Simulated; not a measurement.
**BTe: what a guessed cell relaxes into**

Aim: relax a trial structure of BTe and see where it ends.

Method: DFT PBE, scalar-relativistic, plane waves, PAW.

## (1) The structure to begin with

Symmetry: R-3m, No. 166, trigonal system. The conventional cell has a = 3.648 Å, b = 3.648 Å, c = 9.016 Å, α = 90.00°, β = 90.00°, γ = 120.00°. B (site symmetry -3m) has 6 Te at 2.59 Å as nearest neighbours. Around Te (site symmetry -3m) lie 6 B at 2.59 Å.

Structure file:

```
B Te
1.0
     1.82399    1.05308    3.00518
    -1.82399    1.05308    3.00518
     0.00000   -2.10616    3.00518
B Te
1 1
Direct
  0.50000 0.50000 0.50000
  0.00000 0.00000 0.00000
```

The cell is invented: close-packed anion layers stacked A|B, with sites between them filled layer by layer (R-3m, No. 166). Its size is a rough estimate.

## (2) A first look at the guess

The input, input.yaml:

```yaml
crystal:
  lattice:
    - [1.82398844, 1.05308022, 3.00518443]
    - [-1.82398844, 1.05308022, 3.00518443]
    - [0.0, -2.10616043, 3.00518443]
  atoms:
    - { symbol: B, position: [0.5, 0.5, 0.5] }
    - { symbol: Te, position: [0.0, 0.0, 0.0] }
basis:
  ecutwfc: 420
kpoints:
  mp_grid: { grid: [6, 6, 6] }
hamiltonian:
  xc: pbe
scf:
  occupations: { method: gaussian, width: 0.1 }
  lower_state_search: "off"
output:
  forces: true
  stress: true
  eigenvalues: true
```

On the command line:

```
$ dft run input.yaml --threads 1 --pin off --max-ram 2048MiB --backend cpu --events-out ev --progress --plain --runs-dir out
```

The program printed, shortened:

```text
[...]
SCF converged after 6 iterations
Free energy (F): -7133.758817 eV
[...]
E sigma→0 (E₀):  -7133.755760 eV
Entropy (-TS):   -0.006113 eV (-3.057 meV/atom)
Fermi energy:    11.655475 eV
[...]
--- Forces (eV/Å), atoms counted from 1 ---
  atom   1  B      0.00000000     0.00000000     0.00000000
  atom   2  Te     0.00000000     0.00000000     0.00000000
[...]
--- Stress (GPa, compression-positive) ---
       -3.809222      -0.000000       0.000000
        0.000000      -3.809222      -0.000000
       -0.000000      -0.000000      -5.050149
  P = ⅓ Tr σ = -4.2229 GPa (-42.229 kbar)
--- Band table (eV; the first three rows and the last of 32) ---
  k-point 0: bands = ["-25.8146", "-25.8139", "-25.8139", "-25.7979", "-25.7979", "-3.0143", "10.5359", "10.6737", "10.6737", "11.5812", "16.6615", "16.6615", "16.7106", "18.7080"]
[...]
```

Wall time 0.96 s (1 thread of Intel Xeon Platinum 8488C (Sapphire Rapids), shared host); peak memory 0.35 GiB.

The probe gives pressure -4.2 GPa, largest force 0.00 eV/Å, gap on this mesh none (metal). A cheap, loose relaxation comes first.

## (3) Coarse relaxation

Edit input.yaml of step 2 so:

```diff
@@ -21 +21,6 @@
   eigenvalues: true
+relax:
+  adjacent_minimum: "off"
+  f_tol: 0.04
+  max_steps: 70
+  cell: { stress_tol: 0.4 }
```

On the command line:

```
$ dft run input.yaml --threads 1 --pin off --max-ram 2048MiB --backend cpu --events-out ev --progress --plain --runs-dir out
```

The program printed:

```text
Warning: RAYON_NUM_THREADS=1 ignored (pool sized by the plan → 1); use --threads N
Engine: dft, x86_64-unknown-linux-gnu
Pseudopotentials: kind: paw
Pseudopotential: B, paw, valence charge 3, recommended cutoff 420 eV (normal), B.paw
Pseudopotential: Te, paw, valence charge 16, recommended cutoff 420 eV (normal), Te.paw
Functional definition: PBE
  parameter kappa = 0.804
  parameter beta = 0.06672455060314922
  exchange = pbe_x(kappa = kappa, mu = beta*pi^2/3)
  correlation = pbe_c(beta = beta)
Crystal: 2 atoms, lattice volume = 34.634 Å³
Basis set: ecut = 420 eV, 671 PW (Γ), exchange–correlation on 50×50×50 points (8 copies of the dense FFT grid, shifted against one another)
Bands: 14, of which v1, the nominal top of the filled ones, is band 10 counted from 1 (9 counted from 0)
Symmetry: 12 space group operations
Space group: R-3m (ITA 166), of the structure as read, at distance tolerance 3.3e-5 Å
k-points: 32 of 216
Non-local potential: B, projectors of the file, l = 0: 2, l = 1: 2, l = 2: 1
Non-local potential: Te, projectors of the file, l = 0: 2, l = 1: 2, l = 2: 2, l = 3: 2
PAW form: soft (Blöchl's): semilocal exchange-correlation on the pseudo side does not see the compensation charge
PAW one-centre angular grid: B, 110 points (default); XC on 64 Gauss nodes
PAW one-centre angular grid: Te, 590 points (default); XC on 64 Gauss nodes
Initial density: superposition of atomic densities (neutral atoms: chi_scale 0, normalization atom), corrected by the library's trained network
Initial wavefunctions: pseudopotential atomic-orbital guess
Functional: x = pbe(κ = 0.804, μ = 0.2195149727645171), c = pbe(β = 0.06672455060314922)
SCF iter   1: F=—  HF=-7133.759274 eV  |F-HF|=—  |Δ(HF+E_count)|=         —  Δρ=1.64e-3  dr2=1.18e-3  ethr=1.77e-3  ⟨swp⟩=5.2  Hψ=2513  notcnv=0
preconditioner: auto → Kerker (q_TF=auto, 2.468 Å⁻¹)  [metal: Δε(μ)=0.046 eV  Ē_g=10.600 eV  σ=0.100 eV  W_gap=0.25  n_scr=14 (ndim 8)  ℏωp=18.9 eV  f_vac=0.000  D(μ)=1.23/eV (n_scr^D=14)]
SCF iter   2: F=—  HF=-7133.758713 eV  |F-HF|=—  |Δ(HF+E_count)|=   5.61e-4  Δρ=9.40e-4  dr2=4.01e-4  ethr=6.19e-6  ⟨swp⟩=2.9  Hψ=1012  notcnv=0
SCF iter   3: F=—  HF=-7133.758845 eV  |F-HF|=—  |Δ(HF+E_count)|=   1.32e-4  Δρ=2.85e-4  dr2=3.95e-5  ethr=2.11e-6  ⟨swp⟩=2.4  Hψ=713  notcnv=0
SCF iter   4: F=—  HF=-7133.758813 eV  |F-HF|=—  |Δ(HF+E_count)|=   3.11e-5  Δρ=1.32e-4  dr2=6.83e-6  ethr=2.08e-7  ⟨swp⟩=2.1  Hψ=722  notcnv=0
SCF iter   5: F=—  HF=-7133.758817 eV  |F-HF|=—  |Δ(HF+E_count)|=   3.63e-6  Δρ=4.40e-5  dr2=9.36e-7  ethr=3.59e-8  ⟨swp⟩=2.0  Hψ=733  notcnv=0
SCF iter   6: F=-7133.758817 eV  HF=-7133.758817 eV  |F-HF|=7.20e-9  |Δ(HF+E_count)|=   2.18e-7  Δρ=5.28e-6  dr2=7.09e-9  ethr=5.26e-10  ⟨swp⟩=5.1  Hψ=2359  notcnv=0
SCF 1 converged in 6 iterations: F = -7133.758817 eV  dr2 = 7.09e-9
relax step   1: F+E_penalty+E_count = -7133.75881686 eV  Δ(F+E_penalty+E_count) = +0.000e0 eV  max|allowed force component| = 2.630e-31 eV/Å  Δτ_max = 0.0000 Å  P = -4.223 GPa  Ω = 34.634 Å³  (6 SCF iters, dr2 threshold 1.00e-7 eV, accepted)
Crystal: 2 atoms, lattice volume = 31.463 Å³
Basis set: ecut = 420 eV, 609 PW (Γ), exchange–correlation on 50×50×50 points (8 copies of the dense FFT grid, shifted against one another)
Initial density: handed on by an earlier stage of this run
Initial wavefunctions: those handed on with the density
iter 1 solved again at ethr=3.88e-4 eV; its pass at ethr=3.10e-3 eV (dr2=7.37e-2 eV) is discarded
SCF iter   1: F=—  HF=-7133.784521 eV  |F-HF|=—  |Δ(HF+E_count)|=         —  Δρ=1.18e-2  dr2=7.41e-2  ethr=3.88e-4  ⟨swp⟩=1.0  Hψ=3042  notcnv=0
preconditioner: auto → Kerker (q_TF=auto, 2.508 Å⁻¹)  [metal: Δε(μ)=0.106 eV  Ē_g=11.239 eV  σ=0.100 eV  W_gap=0.43  n_scr=14 (ndim 8)  ℏωp=19.9 eV  f_vac=0.000  D(μ)=1.29/eV (n_scr^D=14)]
SCF iter   2: F=—  HF=-7133.766848 eV  |F-HF|=—  |Δ(HF+E_count)|=   1.77e-2  Δρ=4.90e-3  dr2=1.25e-2  ethr=3.88e-4  ⟨swp⟩=2.0  Hψ=557  notcnv=0
SCF iter   3: F=—  HF=-7133.763719 eV  |F-HF|=—  |Δ(HF+E_count)|=   3.13e-3  Δρ=1.18e-3  dr2=4.97e-4  ethr=6.58e-5  ⟨swp⟩=1.8  Hψ=485  notcnv=0
SCF iter   4: F=—  HF=-7133.763792 eV  |F-HF|=—  |Δ(HF+E_count)|=   7.26e-5  Δρ=3.24e-4  dr2=4.26e-5  ethr=2.62e-6  ⟨swp⟩=1.8  Hψ=485  notcnv=0
SCF iter   5: F=—  HF=-7133.763799 eV  |F-HF|=—  |Δ(HF+E_count)|=   7.38e-6  Δρ=6.96e-5  dr2=1.79e-6  ethr=2.24e-7  ⟨swp⟩=2.5  Hψ=580  notcnv=0
SCF iter   6: F=-7133.763800 eV  HF=-7133.763800 eV  |F-HF|=5.81e-9  |Δ(HF+E_count)|=   7.40e-7  Δρ=1.22e-5  dr2=4.37e-8  ethr=1.05e-9  ⟨swp⟩=6.8  Hψ=2167  notcnv=0
SCF 2 converged in 6 iterations: F = -7133.763800 eV  dr2 = 4.37e-8
relax step   2: F+E_penalty+E_count = -7133.76380015 eV  Δ(F+E_penalty+E_count) = -4.983e-3 eV  max|allowed force component| = 7.889e-31 eV/Å  Δτ_max = 0.0000 Å  P = +4.902 GPa  Ω = 31.463 Å³  energy of the carried Pulay correction = +1.688e-3 eV  (6 SCF iters, dr2 threshold 2.00e-7 eV, accepted)
Crystal: 2 atoms, lattice volume = 33.074 Å³
Basis set: ecut = 420 eV, 645 PW (Γ), exchange–correlation on 50×50×50 points (8 copies of the dense FFT grid, shifted against one another)
iter 1 solved again at ethr=1.18e-4 eV; its pass at ethr=3.10e-3 eV (dr2=2.24e-2 eV) is discarded
SCF iter   1: F=—  HF=-7133.791622 eV  |F-HF|=—  |Δ(HF+E_count)|=         —  Δρ=6.23e-3  dr2=2.26e-2  ethr=1.18e-4  ⟨swp⟩=1.0  Hψ=3048  notcnv=0
preconditioner: auto → none  [insulator: Δε(μ)=0.173 eV  Ē_g=10.948 eV  σ=0.100 eV  W_gap=0.56  n_scr=14 (ndim 8)  ℏωp=19.4 eV  f_vac=0.000  D(μ)=1.22/eV (n_scr^D=14)  ε∞_Penn≈4.1]
SCF iter   2: F=—  HF=-7133.786518 eV  |F-HF|=—  |Δ(HF+E_count)|=   5.10e-3  Δρ=2.91e-3  dr2=4.89e-3  ethr=1.18e-4  ⟨swp⟩=1.0  Hψ=448  notcnv=0
SCF iter   3: F=—  HF=-7133.785154 eV  |F-HF|=—  |Δ(HF+E_count)|=   1.36e-3  Δρ=1.92e-4  dr2=4.73e-6  ethr=2.57e-5  ⟨swp⟩=1.9  Hψ=503  notcnv=0
SCF iter   4: F=—  HF=-7133.785166 eV  |F-HF|=—  |Δ(HF+E_count)|=   1.22e-5  Δρ=3.03e-5  dr2=2.87e-7  ethr=2.49e-8  ⟨swp⟩=2.6  Hψ=632  notcnv=0
iter 5 did not close the SCF: its close was put off for the readings that it lacked (scf_convergence_deferred on its scf_iter line)
SCF iter   5: F=-7133.785166 eV  HF=-7133.785166 eV  |F-HF|=1.12e-9  |Δ(HF+E_count)|=   1.09e-7  Δρ=7.01e-6  dr2=8.34e-9  ethr=1.51e-9  ⟨swp⟩=2.5  Hψ=674  notcnv=0
SCF iter   6: F=-7133.785166 eV  HF=-7133.785166 eV  |F-HF|=7.91e-11  |Δ(HF+E_count)|=   4.82e-9  Δρ=1.22e-6  dr2=2.80e-10  ethr=4.39e-11  ⟨swp⟩=2.8  Hψ=2008  notcnv=0
SCF 3 converged in 6 iterations: F = -7133.785166 eV  dr2 = 2.80e-10
relax step   3: F+E_penalty+E_count = -7133.78516592 eV  Δ(F+E_penalty+E_count) = -2.137e-2 eV  max|allowed force component| = 3.944e-31 eV/Å  Δτ_max = 0.0000 Å  P = -0.542 GPa  Ω = 33.074 Å³  energy of the carried Pulay correction = +8.105e-4 eV  (6 SCF iters, dr2 threshold 2.00e-7 eV, accepted)
Crystal: 2 atoms, lattice volume = 32.925 Å³
iter 1 solved again at ethr=9.04e-7 eV; its pass at ethr=3.10e-3 eV (dr2=1.72e-4 eV) is discarded
SCF iter   1: F=—  HF=-7133.785703 eV  |F-HF|=—  |Δ(HF+E_count)|=         —  Δρ=5.57e-4  dr2=1.74e-4  ethr=9.04e-7  ⟨swp⟩=2.0  Hψ=2892  notcnv=0
preconditioner: auto → none  [insulator: Δε(μ)=0.230 eV  Ē_g=10.950 eV  σ=0.100 eV  W_gap=0.60  n_scr=14 (ndim 8)  ℏωp=19.4 eV  f_vac=0.000  D(μ)=1.20/eV (n_scr^D=14)  ε∞_Penn≈4.1]
SCF iter   2: F=—  HF=-7133.785664 eV  |F-HF|=—  |Δ(HF+E_count)|=   3.95e-5  Δρ=2.61e-4  dr2=3.74e-5  ethr=9.04e-7  ⟨swp⟩=1.0  Hψ=448  notcnv=0
iter 3 did not close the SCF: its close was put off for the readings that it lacked (scf_convergence_deferred on its scf_iter line)
SCF iter   3: F=-7133.785654 eV  HF=-7133.785654 eV  |F-HF|=6.09e-8  |Δ(HF+E_count)|=   1.02e-5  Δρ=1.80e-5  dr2=5.75e-8  ethr=1.97e-7  ⟨swp⟩=1.9  Hψ=495  notcnv=0
iter 4 did not close the SCF: its close was put off for the readings that it lacked (scf_convergence_deferred on its scf_iter line)
SCF iter   4: F=-7133.785654 eV  HF=-7133.785654 eV  |F-HF|=2.04e-10  |Δ(HF+E_count)|=   5.80e-8  Δρ=2.74e-6  dr2=1.43e-9  ethr=3.03e-10  ⟨swp⟩=2.2  Hψ=646  notcnv=0
iter 5 did not close the SCF: its close was put off for the readings that it lacked (scf_convergence_deferred on its scf_iter line)
SCF iter   5: F=-7133.785654 eV  HF=-7133.785654 eV  |F-HF|=1.82e-11  |Δ(HF+E_count)|=  6.38e-10  Δρ=5.29e-7  dr2=5.35e-11  ethr=7.50e-12  ⟨swp⟩=2.0  Hψ=750  notcnv=0
SCF iter   6: F=-7133.785654 eV  HF=-7133.785654 eV  |F-HF|=1.82e-12  |Δ(HF+E_count)|=  3.82e-11  Δρ=7.81e-8  dr2=1.20e-12  ethr=1.00e-12  ⟨swp⟩=1.6  Hψ=1593  notcnv=0
SCF 4 converged in 6 iterations: F = -7133.785654 eV  dr2 = 1.20e-12
relax step   4: F+E_penalty+E_count = -7133.78565379 eV  Δ(F+E_penalty+E_count) = -4.879e-4 eV  max|allowed force component| = 5.259e-31 eV/Å  Δτ_max = 0.0000 Å  P = -0.101 GPa  Ω = 32.925 Å³  energy of the carried Pulay correction = +8.899e-4 eV  (6 SCF iters, dr2 threshold 2.00e-7 eV, accepted)
Initial wavefunctions: pseudopotential atomic-orbital guess (no wavefunctions were taken with the density)
iter 1 solved again at ethr=1.87e-7 eV; its pass at ethr=3.10e-3 eV (dr2=3.56e-5 eV) is discarded
SCF iter   1: F=—  HF=-7133.784818 eV  |F-HF|=—  |Δ(HF+E_count)|=         —  Δρ=7.14e-5  dr2=2.18e-7  ethr=1.87e-7  ⟨swp⟩=3.1  Hψ=3666  notcnv=0
preconditioner: auto → none  [insulator: Δε(μ)=0.227 eV  Ē_g=10.952 eV  σ=0.100 eV  W_gap=0.60  n_scr=14 (ndim 8)  ℏωp=19.4 eV  f_vac=0.000  D(μ)=1.20/eV (n_scr^D=14)  ε∞_Penn≈4.1]
SCF iter   2: F=—  HF=-7133.784818 eV  |F-HF|=—  |Δ(HF+E_count)|=   5.57e-7  Δρ=3.53e-5  dr2=4.58e-8  ethr=1.15e-9  ⟨swp⟩=2.0  Hψ=750  notcnv=0
SCF iter   3: F=—  HF=-7133.784818 eV  |F-HF|=—  |Δ(HF+E_count)|=   3.22e-7  Δρ=6.13e-6  dr2=1.56e-9  ethr=2.41e-10  ⟨swp⟩=3.0  Hψ=754  notcnv=0
iter 4 did not close the SCF: its close was put off for the readings that it lacked (scf_convergence_deferred on its scf_iter line)
SCF iter   4: F=-7133.784818 eV  HF=-7133.784818 eV  |F-HF|=3.64e-11  |Δ(HF+E_count)|=   1.08e-8  Δρ=5.43e-7  dr2=3.41e-11  ethr=8.22e-12  ⟨swp⟩=2.0  Hψ=590  notcnv=0
iter 5 did not close the SCF: its close was put off for the readings that it lacked (scf_convergence_deferred on its scf_iter line)
SCF iter   5: F=-7133.784818 eV  HF=-7133.784818 eV  |F-HF|=9.09e-13  |Δ(HF+E_count)|=  3.91e-11  Δρ=1.78e-8  dr2=4.35e-14  ethr=1.00e-12  ⟨swp⟩=1.0  Hψ=448  notcnv=0
SCF iter   6: F=-7133.784818 eV  HF=-7133.784818 eV  |F-HF|=0.00e0  |Δ(HF+E_count)|=    0.00e0  Δρ=2.47e-9  dr2=7.49e-16  ethr=1.00e-12  ⟨swp⟩=2.7  Hψ=1494  notcnv=0
SCF 5 converged in 6 iterations: F = -7133.784818 eV  dr2 = 7.49e-16
relax step   5: F+E_penalty+E_count = -7133.78481802 eV  Δ(F+E_penalty+E_count) = +8.358e-4 eV  max|allowed force component| = 1.052e-30 eV/Å  Δτ_max = 0.0000 Å  P = -0.114 GPa  Ω = 32.925 Å³  stress off target by 1.86e-1 GPa  SCF on the basis re-selected at this cell (its energy is not comparable with the rows above)  (6 SCF iters)
basis re-selected at this cell: Δ(F+E_penalty+E_count) = +8.358e-4 eV, ΔP = -0.013 GPa vs the last step (what re-selecting the basis moved, of the pressure what is left beyond the Pulay correction that the steps carried, after the strain that the cell walked since its last selection, with what the two solves' SCF thresholds leave and, on support functions, any second-order correction that the steps lacked; it is no measure of the basis error at this ecutwfc). This SCF's stress stands 1.86e-1 GPa from its target on what of the cell is left free (relax.cell.stress_tol is 4.00e-1 GPa) and its largest allowed force component is 1.05e-30 eV/Å (relax.f_tol is 4.00e-2 eV/Å): within both
SCF converged after 6 iterations
Free energy (F): -7133.784818 eV
Harris-Foulkes:  -7133.784818 eV  (|F-HF|=0.00e0)
Internal energy: -7133.778816 eV  (E = F + TS)
E sigma→0 (E₀):  -7133.781817 eV
Entropy (-TS):   -0.006002 eV (-3.001 meV/atom)
Fermi energy:    12.573253 eV
--- Per-component energies (eV) ---
  E_band       = -190.789792
  E_kinetic    = 223.718289
  E_local      = -999.550285  (includes V_loc(G=0)·N_el)
  E_nonlocal   = -297.216756
  E_hartree    = 703.113673
  E_xc         = -155.345811
  E_vxc        = -141.046686  (∫ρ·V_xc dr)
  E_paw        = -4741.108698  (= ΣΔE_a)
  E_vpaw       = -382.921475  (= ΣTr[D̂ρ^β])
  E_aug_tail   = -0.000222  (compensation charges beyond the density's cutoff)
  E_ewald      = -1867.389004
  E_smearing   = -0.006002  (= −TS)
  E_closure    = 0.000000  (closes the sum)
  Σ components = -7133.784818   (vs F -7133.784818, Δ=0.00e0)
--- Forces (eV/Å), atoms counted from 1 ---
  atom   1  B      0.00000000     0.00000000     0.00000000
  atom   2  Te     0.00000000     0.00000000    -0.00000000
  max |Σ_I F_I| component: 2.10e-30 eV/Å
--- Stress (GPa, compression-positive) ---
       -0.186059      -0.000000      -0.000000
       -0.000000      -0.186059       0.000000
       -0.000000       0.000000       0.029485
  P = ⅓ Tr σ = -0.1142 GPa (-1.142 kbar)
--- Band table (eV; the first three rows and the last of 32) ---
  k-point 0: bands = ["-25.0211", "-25.0211", "-25.0210", "-25.0036", "-25.0036", "-2.5976", "11.4438", "11.4438", "11.4662", "12.9396", "17.7707", "17.7785", "17.7785", "19.6744"]
  k-point 1: bands = ["-25.0201", "-25.0188", "-25.0187", "-25.0035", "-25.0035", "-2.1645", "8.6420", "11.4755", "11.4933", "14.4206", "16.3105", "16.3132", "17.0232", "19.4655"]
  k-point 2: bands = ["-25.0181", "-25.0167", "-25.0165", "-25.0009", "-25.0008", "-0.9372", "5.2203", "11.7568", "11.7698", "14.2278", "14.2308", "14.8090", "15.8897", "21.2791"]
  k-point 31: bands = ["-25.0171", "-25.0166", "-25.0166", "-24.9984", "-24.9984", "0.2570", "3.2505", "12.3426", "12.3426", "12.9382", "12.9382", "14.9872", "15.1898", "23.2505"]
--- Relaxed structure (4 steps of the walk, 4 accepted, 1 SCFs on fresh bases) ---
  F+E_penalty+E_count = -7133.78481802 eV   max|allowed force component| = 1.052e-30 eV/Å   (the final SCF, on the basis selected at the relaxed cell)
  cell:  # Å, volume = 32.9254 Å³
    - [1.7996404698303194, 1.0390229113286735, 2.9347321789735656]
    - [-1.7996404698303194, 1.0390229113286735, 2.9347321789735656]
    - [-4.965067112069355e-34, -2.0780458177745653, 2.9347321807022833]
  atoms:
    - { symbol: B, position: [0.5000000000000002, 0.5000000000000002, 0.5] }
    - { symbol: Te, position: [-2.360556081392731e-34, -2.198323084307325e-34, -2.2770582679746237e-34] }
```

Run time: 5.6 s. Hardware: 1 thread of Intel Xeon Platinum 8488C (Sapphire Rapids), shared host; peak memory 0.36 GiB.

Step by step:

```csv
step,E - E(step 1) (eV/cell),largest force component (eV/Å),pressure (GPa),volume (Å³)
1,0.0000,0.0000,-4.22,34.63
2,-0.0050,0.0000,4.90,31.46
3,-0.0263,0.0000,-0.54,33.07
4,-0.0268,0.0000,-0.10,32.93
5,-0.0260,0.0000,-0.11,32.93
```

Step 1 is the start. Step 5 repeats the geometry before it on a plane-wave basis chosen anew for that cell, so its energy need not be comparable with the rows above.

Lengths and angles in the start's conventional setting:

|  | before | after | change |
| --- | --- | --- | --- |
| a (Å) | 3.648 | 3.599 | -1.3 % |
| b (Å) | 3.648 | 3.599 | -1.3 % |
| c (Å) | 9.016 | 8.804 | -2.3 % |
| volume (Å³/atom) | 17.32 | 16.46 | -4.9 % |
| shortest distance (Å) | 2.587 | 2.544 | -1.7 % |
| space group (0.01 Å) | R-3m | Fm-3m | changed |

Forces and stress were held to the start's 12 operations: a distortion of lower symmetry was not tested.

[end of part 1 of 2]
